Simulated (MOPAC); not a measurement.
# C6H8Sn (SMILES [SnH3][c]1ccccc1) at PM7-HH

What is the adiabatic ionisation energy of C6H8Sn at PM7-HH? 

Program for the calculation: MOPAC 23.2.5.

10 further runs of the same task are left out: 10 set aside as unsound or not needed.

## (1) The structure to begin with

The species is C6H8Sn (15 atoms), meant as a singlet with charge 0. SMILES: `[SnH3][c]1ccccc1`. All atoms were displaced at random from a relaxed shape. The run starts from this shape.

Bond lengths: Sn1–C2 2.134 Å, C2–C3 1.387 Å, C3–C4 1.398 Å, C4–C5 1.405 Å, C5–C6 1.397 Å, C2–C7 1.407 Å, C6–C7 1.392 Å, Sn1–H8 1.731 Å, Sn1–H9 1.693 Å, Sn1–H10 1.706 Å, C3–H11 1.063 Å, C4–H12 1.076 Å, C5–H13 1.078 Å, C6–H14 1.073 Å, C7–H15 1.071 Å. Some angles: Sn1–C2–C3 121.0°, Sn1–C2–C7 119.4°, C3–C2–C7 119.6°, C2–C3–C4 121.6°, C3–C4–C5 118.5°, C4–C5–C6 120.3°, C5–C6–C7 120.6°, C2–C7–C6 119.4°, C2–Sn1–H8 110.5°, C2–Sn1–H9 109.0°.

## (2) A structure relaxation at PM7-HH

Contents of mol.mop:

```
BONDS DISP CYCLES=300 GRADIENTS GNORM=0.05 PM7-HH AUX(PRECISION=6) THREADS=1
C6H8Sn

Sn    -1.137768 1     0.068407 1     2.389073 1
C     -0.218147 1     0.004348 1     0.464353 1
C      0.932259 1    -0.738750 1     0.248021 1
C      1.556360 1    -0.775611 1    -1.002771 1
C      0.970332 1    -0.066592 1    -2.064297 1
C     -0.202500 1     0.665538 1    -1.860709 1
C     -0.803202 1     0.707542 1    -0.605156 1
H     -0.401853 1     1.289014 1     3.371909 1
H     -2.784889 1     0.414564 1     2.202682 1
H     -0.914630 1    -1.431663 1     3.171267 1
H      1.394924 1    -1.281576 1     1.036547 1
H      2.446250 1    -1.358983 1    -1.161023 1
H      1.443220 1    -0.099608 1    -3.032036 1
H     -0.632821 1     1.210368 1    -2.679477 1
H     -1.701670 1     1.269564 1    -0.450276 1
```

Command:

```sh
$ mopac mol.mop
```

mol.out:

```text
MOPAC v23.2.5
PM7-HH CALCULATION RESULTS

 *  PM7        - The PM7 Hamiltonian to be used
 *  THREADS=1  - MULTI-THREADING NOT USED
 *  CYCLES=    - DO A MAXIMUM OF 300 STEPS
 *  GNORM      - EXIT WHEN GRADIENT NORM DROPS BELOW 0.050
 *  AUX        - OUTPUT AUXILIARY INFORMATION
 *  GRADIENTS  - ALL GRADIENTS TO BE PRINTED
 *  DISP       - PRINT DISPERSION AND HYDROGEN BOND ENERGIES
 *  BONDS      - FINAL BOND-ORDER MATRIX TO BE PRINTED
BONDS DISP CYCLES=300 GRADIENTS GNORM=0.05 PM7-HH AUX(PRECISION=6) THREADS=1
 C6H8Sn

   ATOM   CHEMICAL          X               Y               Z
  NUMBER   SYMBOL      (ANGSTROMS)     (ANGSTROMS)     (ANGSTROMS)

     1      Sn         -1.13776800  *   0.06840700  *   2.38907300  *
     2       C         -0.21814700  *   0.00434800  *   0.46435300  *
     3       C          0.93225900  *  -0.73875000  *   0.24802100  *
     4       C          1.55636000  *  -0.77561100  *  -1.00277100  *
     5       C          0.97033200  *  -0.06659200  *  -2.06429700  *
     6       C         -0.20250000  *   0.66553800  *  -1.86070900  *
     7       C         -0.80320200  *   0.70754200  *  -0.60515600  *
     8       H         -0.40185300  *   1.28901400  *   3.37190900  *
     9       H         -2.78488900  *   0.41456400  *   2.20268200  *
    10       H         -0.91463000  *  -1.43166300  *   3.17126700  *
    11       H          1.39492400  *  -1.28157600  *   1.03654700  *
    12       H          2.44625000  *  -1.35898300  *  -1.16102300  *
    13       H          1.44322000  *  -0.09960800  *  -3.03203600  *
    14       H         -0.63282100  *   1.21036800  *  -2.67947700  *
    15       H         -1.70167000  *   1.26956400  *  -0.45027600  *

          CARTESIAN COORDINATES

    NO.       ATOM           X           Y           Z

     1        Sn         -1.1378      0.0684      2.3891
     2         C         -0.2181      0.0043      0.4644
     3         C          0.9323     -0.7388      0.2480
     4         C          1.5564     -0.7756     -1.0028
     5         C          0.9703     -0.0666     -2.0643
     6         C         -0.2025      0.6655     -1.8607
     7         C         -0.8032      0.7075     -0.6052
     8         H         -0.4019      1.2890      3.3719
     9         H         -2.7849      0.4146      2.2027
    10         H         -0.9146     -1.4317      3.1713
    11         H          1.3949     -1.2816      1.0365
    12         H          2.4463     -1.3590     -1.1610
    13         H          1.4432     -0.0996     -3.0320
    14         H         -0.6328      1.2104     -2.6795
    15         H         -1.7017      1.2696     -0.4503

           Empirical Formula: C6 H8 Sn  =    15 atoms

      MOLECULAR POINT GROUP   :   C1

      RHF CALCULATION, NO. OF DOUBLY OCCUPIED LEVELS = 18

          Geometry optimization using EF

 ALL CONVERGERS ARE NOW FORCED ON
 SHIFT=10, PULAY ON, CAMP-KING ON
 AND ITERATION COUNTER RESET

          DIAGONAL MATRIX USED AS START HESSIAN

 CYCLE:     1 TIME:   0.531 TIME LEFT:  2.00D  GRAD.:    57.989 HEAT:  65.65114
 CYCLE:     2 TIME:   0.016 TIME LEFT:  2.00D  GRAD.:    48.082 HEAT:  65.04917
 CYCLE:     3 TIME:   0.000 TIME LEFT:  2.00D  GRAD.:    37.098 HEAT:  64.65802
 CYCLE:     4 TIME:   0.008 TIME LEFT:  2.00D  GRAD.:    24.112 HEAT:  64.45982
 CYCLE:     5 TIME:   0.008 TIME LEFT:  2.00D  GRAD.:    17.948 HEAT:  64.37763
 CYCLE:     6 TIME:   0.008 TIME LEFT:  2.00D  GRAD.:     8.220 HEAT:  64.29481
 CYCLE:     7 TIME:   0.008 TIME LEFT:  2.00D  GRAD.:     6.473 HEAT:  64.26939
 CYCLE:     8 TIME:   0.008 TIME LEFT:  2.00D  GRAD.:     7.912 HEAT:  64.25570
 CYCLE:     9 TIME:   0.000 TIME LEFT:  2.00D  GRAD.:     3.949 HEAT:  64.23187
 CYCLE:    10 TIME:   0.008 TIME LEFT:  2.00D  GRAD.:     5.591 HEAT:  64.23033
 CYCLE:    11 TIME:   0.008 TIME LEFT:  2.00D  GRAD.:     3.691 HEAT:  64.22336
 CYCLE:    12 TIME:   0.008 TIME LEFT:  2.00D  GRAD.:     2.587 HEAT:  64.22066
 CYCLE:    13 TIME:   0.000 TIME LEFT:  2.00D  GRAD.:     1.367 HEAT:  64.21631

 ALL CONVERGERS ARE NOW FORCED ON
 SHIFT=10, PULAY ON, CAMP-KING ON
 AND ITERATION COUNTER RESET

 CYCLE:    14 TIME:   0.641 TIME LEFT:  2.00D  GRAD.:     2.807 HEAT:  64.21415
 CYCLE:    15 TIME:   0.008 TIME LEFT:  2.00D  GRAD.:     1.615 HEAT:  64.21063
 CYCLE:    16 TIME:   0.008 TIME LEFT:  2.00D  GRAD.:     1.452 HEAT:  64.20968
 CYCLE:    17 TIME:   0.008 TIME LEFT:  2.00D  GRAD.:     0.865 HEAT:  64.20864
 CYCLE:    18 TIME:   0.008 TIME LEFT:  2.00D  GRAD.:     0.914 HEAT:  64.20798
 CYCLE:    19 TIME:   0.000 TIME LEFT:  2.00D  GRAD.:     0.586 HEAT:  64.20736
 CYCLE:    20 TIME:   0.008 TIME LEFT:  2.00D  GRAD.:     0.547 HEAT:  64.20689
 CYCLE:    21 TIME:   0.008 TIME LEFT:  2.00D  GRAD.:     0.383 HEAT:  64.20670
 CYCLE:    22 TIME:   0.000 TIME LEFT:  2.00D  GRAD.:     0.207 HEAT:  64.20660
 CYCLE:    23 TIME:   0.008 TIME LEFT:  2.00D  GRAD.:     0.179 HEAT:  64.20649
 CYCLE:    24 TIME:   0.000 TIME LEFT:  2.00D  GRAD.:     0.205 HEAT:  64.20642
 CYCLE:    25 TIME:   0.008 TIME LEFT:  2.00D  GRAD.:     0.197 HEAT:  64.20628
 CYCLE:    26 TIME:   0.008 TIME LEFT:  2.00D  GRAD.:     0.124 HEAT:  64.20625
 CYCLE:    27 TIME:   0.008 TIME LEFT:  2.00D  GRAD.:     0.092 HEAT:  64.20621
 CYCLE:    28 TIME:   0.008 TIME LEFT:  2.00D  GRAD.:     0.081 HEAT:  64.20621
 CYCLE:    29 TIME:   0.000 TIME LEFT:  2.00D  GRAD.:     0.108 HEAT:  64.20620
 CYCLE:    30 TIME:   0.008 TIME LEFT:  2.00D  GRAD.:     0.073 HEAT:  64.20619
 CYCLE:    31 TIME:   0.008 TIME LEFT:  2.00D  GRAD.:     0.052 HEAT:  64.20618
 CYCLE:    32 TIME:   0.000 TIME LEFT:  2.00D  GRAD.:     0.050 HEAT:  64.20618
 CYCLE:    33 TIME:   0.008 TIME LEFT:  2.00D  GRAD.:     0.043 HEAT:  64.20619

     GRADIENT =  0.04310 IS LESS THAN CUTOFF =  0.05000

 -------------------------------------------------------------------------------
 BONDS DISP CYCLES=300 GRADIENTS GNORM=0.05 PM7-HH AUX(PRECISION=6) THREADS=1
 C6H8Sn

     GEOMETRY OPTIMISED USING EIGENVECTOR FOLLOWING (EF).
     SCF FIELD WAS ACHIEVED

                              PM7-HH CALCULATION

          FINAL HEAT OF FORMATION =         64.20619 KCAL/MOL =     268.63868 KJ/MOL

          TOTAL ENERGY            =     -21505.47861 KCAL/MOL = ELECTRONIC ENERGY + CORE-CORE REPULSION
          ENERGY OF ATOMS         =      21570.22396 KCAL/MOL
                              SUM =         64.74535 KCAL/MOL
          DISPERSION ENERGY       =         -0.89553 KCAL/MOL
          H - H CORRECTION ENERGY =          0.35636 KCAL/MOL
                              SUM =         64.20619 KCAL/MOL = FINAL HEAT OF FORMATION

          TOTAL ENERGY            =       -932.56582 EV
          ELECTRONIC ENERGY       =      -4005.76194 EV
          CORE-CORE REPULSION     =       3073.19612 EV
          COSMO AREA              =        163.52 SQUARE ANGSTROMS
          COSMO VOLUME            =        163.47 CUBIC ANGSTROMS

          GRADIENT NORM           =          0.04310          =       0.01113 PER ATOM
          IONIZATION POTENTIAL    =          9.176423 EV
          HOMO LUMO ENERGIES (EV) =         -9.176  0.735
          NO. OF FILLED LEVELS    =         18
          MOLECULAR WEIGHT        =        198.8192         POINT GROUP:  C1

          MOLECULAR DIMENSIONS (Angstroms)

            Atom       Atom       Distance
            H    13    H     9     6.78930
            H    14    H    11     4.73274
            H    10    H     8     2.56970

          SCF CALCULATIONS        =         41

          WALL-CLOCK TIME         =      1.375 SECONDS
          COMPUTATION TIME        =      1.340 SECONDS

       FINAL  POINT  AND  DERIVATIVES

   PARAMETER     ATOM    TYPE            VALUE        GRADIENT
      1          1 Sn    CARTESIAN X    -1.142763      0.003412  KCAL/ANGSTROM
      2          1 Sn    CARTESIAN Y     0.066367     -0.005075  KCAL/ANGSTROM
      3          1 Sn    CARTESIAN Z     2.407940     -0.004165  KCAL/ANGSTROM
      4          2  C    CARTESIAN X    -0.230729      0.005287  KCAL/ANGSTROM
      5          2  C    CARTESIAN Y     0.004490     -0.011550  KCAL/ANGSTROM
      6          2  C    CARTESIAN Z     0.470847      0.000462  KCAL/ANGSTROM
      7          3  C    CARTESIAN X     0.935380      0.005006  KCAL/ANGSTROM
      8          3  C    CARTESIAN Y    -0.728635     -0.012671  KCAL/ANGSTROM
      9          3  C    CARTESIAN Z     0.247480      0.004691  KCAL/ANGSTROM
     10          4  C    CARTESIAN X     1.538021     -0.002037  KCAL/ANGSTROM
     11          4  C    CARTESIAN Y    -0.769098     -0.003833  KCAL/ANGSTROM
     12          4  C    CARTESIAN Z    -1.010935      0.003862  KCAL/ANGSTROM
     13          5  C    CARTESIAN X     0.976198      0.004607  KCAL/ANGSTROM
     14          5  C    CARTESIAN Y    -0.069594      0.009188  KCAL/ANGSTROM
     15          5  C    CARTESIAN Z    -2.076075     -0.003305  KCAL/ANGSTROM
     16          6  C    CARTESIAN X    -0.188367      0.013096  KCAL/ANGSTROM
     17          6  C    CARTESIAN Y     0.666076      0.013741  KCAL/ANGSTROM
     18          6  C    CARTESIAN Z    -1.870773      0.003573  KCAL/ANGSTROM
     19          7  C    CARTESIAN X    -0.781098      0.007836  KCAL/ANGSTROM
     20          7  C    CARTESIAN Y     0.698373      0.001528  KCAL/ANGSTROM
     21          7  C    CARTESIAN Z    -0.607460      0.002421  KCAL/ANGSTROM
     22          8  H    CARTESIAN X    -0.389680     -0.006297  KCAL/ANGSTROM
     23          8  H    CARTESIAN Y     1.293134     -0.005251  KCAL/ANGSTROM
     24          8  H    CARTESIAN Z     3.315632      0.000412  KCAL/ANGSTROM
     25          9  H    CARTESIAN X    -2.799678     -0.006510  KCAL/ANGSTROM
     26          9  H    CARTESIAN Y     0.403435      0.000547  KCAL/ANGSTROM
     27          9  H    CARTESIAN Z     2.219413      0.004928  KCAL/ANGSTROM
     28         10  H    CARTESIAN X    -0.922977     -0.003275  KCAL/ANGSTROM
     29         10  H    CARTESIAN Y    -1.443633      0.010457  KCAL/ANGSTROM
     30         10  H    CARTESIAN Z     3.160427      0.002331  KCAL/ANGSTROM
     31         11  H    CARTESIAN X     1.405937     -0.011843  KCAL/ANGSTROM
     32         11  H    CARTESIAN Y    -1.291272     -0.002658  KCAL/ANGSTROM
     33         11  H    CARTESIAN Z     1.054205     -0.000347  KCAL/ANGSTROM
     34         12  H    CARTESIAN X     2.446677     -0.003931  KCAL/ANGSTROM
     35         12  H    CARTESIAN Y    -1.347496      0.010659  KCAL/ANGSTROM
     36         12  H    CARTESIAN Z    -1.160663     -0.009944  KCAL/ANGSTROM
     37         13  H    CARTESIAN X     1.441583     -0.011525  KCAL/ANGSTROM
     38         13  H    CARTESIAN Y    -0.098066     -0.005258  KCAL/ANGSTROM
     39         13  H    CARTESIAN Z    -3.058349     -0.002748  KCAL/ANGSTROM
     40         14  H    CARTESIAN X    -0.635861      0.005202  KCAL/ANGSTROM
     41         14  H    CARTESIAN Y     1.215150      0.001613  KCAL/ANGSTROM
     42         14  H    CARTESIAN Z    -2.695941     -0.002096  KCAL/ANGSTROM
     43         15  H    CARTESIAN X    -1.692644      0.000967  KCAL/ANGSTROM
     44         15  H    CARTESIAN Y     1.284832     -0.001439  KCAL/ANGSTROM
     45         15  H    CARTESIAN Z    -0.488882     -0.000076  KCAL/ANGSTROM

   ATOM   CHEMICAL          X               Y               Z
  NUMBER   SYMBOL      (ANGSTROMS)     (ANGSTROMS)     (ANGSTROMS)

     1      Sn         -1.14276275  *   0.06636715  *   2.40793966  *
     2       C         -0.23072902  *   0.00449041  *   0.47084708  *
     3       C          0.93537967  *  -0.72863492  *   0.24748009  *
     4       C          1.53802109  *  -0.76909821  *  -1.01093525  *
     5       C          0.97619813  *  -0.06959400  *  -2.07607455  *
     6       C         -0.18836660  *   0.66607551  *  -1.87077262  *
     7       C         -0.78109813  *   0.69837273  *  -0.60745987  *
     8       H         -0.38968021  *   1.29313379  *   3.31563195  *
     9       H         -2.79967752  *   0.40343545  *   2.21941265  *
    10       H         -0.92297749  *  -1.44363277  *   3.16042668  *
    11       H          1.40593742  *  -1.29127209  *   1.05420451  *
    12       H          2.44667714  *  -1.34749602  *  -1.16066334  *
    13       H          1.44158272  *  -0.09806585  *  -3.05834879  *
    14       H         -0.63586109  *   1.21514980  *  -2.69594063  *
    15       H         -1.69264391  *   1.28483187  *  -0.48888219  *

                             CARTESIAN COORDINATES

   1   Sn       -1.142762754     0.066367150     2.407939662
   2    C       -0.230729016     0.004490412     0.470847077
   3    C        0.935379665    -0.728634915     0.247480089
   4    C        1.538021089    -0.769098209    -1.010935253
   5    C        0.976198134    -0.069594000    -2.076074546
   6    C       -0.188366598     0.666075506    -1.870772622
   7    C       -0.781098129     0.698372728    -0.607459870
   8    H       -0.389680206     1.293133787     3.315631947
   9    H       -2.799677521     0.403435453     2.219412649
  10    H       -0.922977494    -1.443632766     3.160426679
  11    H        1.405937418    -1.291272088     1.054204513
  12    H        2.446677135    -1.347496022    -1.160663337
  13    H        1.441582718    -0.098065851    -3.058348794
  14    H       -0.635861088     1.215149805    -2.695940632
  15    H       -1.692643914     1.284831873    -0.488882189

           Empirical Formula: C6 H8 Sn  =    15 atoms

      MOLECULAR POINT GROUP   :   C1

                  EIGENVALUES
 -29.69798 -25.29864 -24.87447 -20.43917 -19.96349 -17.29926 -14.78615 -14.55466
 -13.69889 -13.10476 -13.08966 -12.34697 -11.85656 -11.75745 -11.36789 -10.28005
  -9.31151  -9.17642   0.73465   0.74697   2.56467   3.07400   4.91207   4.95016
   5.33673   5.51507   5.71666   5.90081   5.99642   6.06173   6.21266   6.36559
   6.55020   6.58468   6.66889   7.08911

              NET ATOMIC CHARGES AND DIPOLE CONTRIBUTIONS

  ATOM NO.   TYPE          CHARGE      No. of ELECS.   s-Pop       p-Pop
    1         Sn           0.979386        3.0206     0.85391     2.16671
    2          C          -0.402952        4.4030     1.15140     3.25155
    3          C          -0.134194        4.1342     1.08363     3.05056
    4          C          -0.169121        4.1691     1.08430     3.08482
    5          C          -0.153088        4.1531     1.08168     3.07141
    6          C          -0.169160        4.1692     1.08432     3.08484
    7          C          -0.134376        4.1344     1.08378     3.05060
    8          H          -0.165196        1.1652     1.16520
    9          H          -0.170004        1.1700     1.17000
   10          H          -0.169089        1.1691     1.16909
   11          H           0.130458        0.8695     0.86954
   12          H           0.141019        0.8590     0.85898
   13          H           0.144458        0.8555     0.85554
   14          H           0.141033        0.8590     0.85897
   15          H           0.130826        0.8692     0.86917
 DIPOLE           X         Y         Z       TOTAL
 POINT-CHG.    -1.453     0.115     3.125     3.449
 HYBRID         0.779    -0.059    -1.670     1.844
 SUM           -0.674     0.055     1.455     1.604

          ATOMIC ORBITAL ELECTRON POPULATIONS

     Atom    s        px        py        pz
    1 Sn   0.85391   0.75752   0.80073   0.60846
    2  C   1.15140   1.03838   0.97524   1.23793
    3  C   1.08363   1.00867   1.01580   1.02609
    4  C   1.08430   1.05444   1.02851   1.00187
    5  C   1.08168   1.01140   1.00316   1.05685
    6  C   1.08432   1.01431   1.02646   1.04407
    7  C   1.08378   1.04423   1.01728   0.98909
    8  H   1.16520
    9  H   1.17000
   10  H   1.16909
   11  H   0.86954
   12  H   0.85898
   13  H   0.85554
   14  H   0.85897
   15  H   0.86917

          BONDING CONTRIBUTION OF EACH M.O.

  1.9619  1.9289  1.9285  1.9479  1.9248  1.9352  2.0173  1.9544  2.0119  2.0041
  1.9157  1.9080  1.9615  1.9583  2.0186  1.7968  1.9890  2.0030 -2.0100 -1.9916
 -1.9593 -1.9988 -1.9564 -1.7973 -1.7834 -1.9699 -1.9728 -1.8932 -1.9554 -1.9499
 -1.9875 -1.9848 -1.9827 -1.9922 -1.9907 -1.9900

            (VALENCIES)   BOND ORDERS

     1 Sn     (3.674)     9  H 0.963    10  H 0.963     8  H 0.961     2  C 0.773

     2  C     (3.776)     3  C 1.435     7  C 1.435     1 Sn 0.773     5  C 0.112

     3  C     (3.981)     4  C 1.440     2  C 1.435    11  H 0.969     6  C 0.114

     4  C     (3.978)     5  C 1.442     3  C 1.440    12  H 0.968     7  C 0.114

     5  C     (3.978)     4  C 1.442     6  C 1.442    13  H 0.966     2  C 0.112

     6  C     (3.978)     5  C 1.442     7  C 1.440    14  H 0.968     3  C 0.114

     7  C     (3.981)     6  C 1.440     2  C 1.435    15  H 0.969     4  C 0.114

     8  H     (0.973)     1 Sn 0.961

     9  H     (0.971)     1 Sn 0.963

    10  H     (0.971)     1 Sn 0.963

    11  H     (0.983)     3  C 0.969

    12  H     (0.980)     4  C 0.968

    13  H     (0.979)     5  C 0.966

    14  H     (0.980)     6  C 0.968

    15  H     (0.983)     7  C 0.969

 *                    *
 * JOB ENDED NORMALLY *
 *                    *

 TOTAL JOB TIME:             1.38 SECONDS

 == MOPAC DONE ==
```

Wall time 1.7 s (1 thread of AMD EPYC 7R43 (Zen 3), shared host).

The path in brief:

| step | energy from the first frame kept (eV) | largest force (eV/Å) |
| --- | --- | --- |
| 0 | 0.0000 | 1.1544 |
| 2 | -0.0431 | 0.7931 |
| 4 | -0.0552 | 0.4951 |
| 6 | -0.0599 | 0.1384 |
| 8 | -0.0615 | 0.1089 |
| 10 | -0.0619 | 0.1021 |
| 12 | -0.0622 | 0.0255 |
| 14 | -0.0625 | 0.0432 |
| 16 | -0.0626 | 0.0180 |
| 18 | -0.0626 | 0.0118 |
| 20 | -0.0626 | 0.0081 |
| 22 | -0.0626 | 0.0035 |
| 24 | -0.0627 | 0.0037 |
| 26 | -0.0627 | 0.0017 |
| 28 | -0.0627 | 0.0026 |
| 30 | -0.0627 | 0.0008 |
| 32 | -0.0627 | 0.0008 |

After the run. Bond lengths: Sn1–C2 2.142 Å, C2–C3 1.395 Å, C3–C4 1.396 Å, C4–C5 1.393 Å, C5–C6 1.393 Å, C2–C7 1.395 Å, C6–C7 1.396 Å, Sn1–H8 1.702 Å, Sn1–H9 1.701 Å, Sn1–H10 1.701 Å, C3–H11 1.090 Å, C4–H12 1.087 Å, C5–H13 1.087 Å, C6–H14 1.087 Å, C7–H15 1.090 Å. Some angles: Sn1–C2–C3 121.0°, Sn1–C2–C7 121.1°, C3–C2–C7 117.9°, C2–C3–C4 121.4°, C3–C4–C5 120.1°, C4–C5–C6 119.3°, C5–C6–C7 120.0°, C2–C7–C6 121.4°, C2–Sn1–H8 108.3°, C2–Sn1–H9 108.7°.

(Part 1 of 2 ends here.)
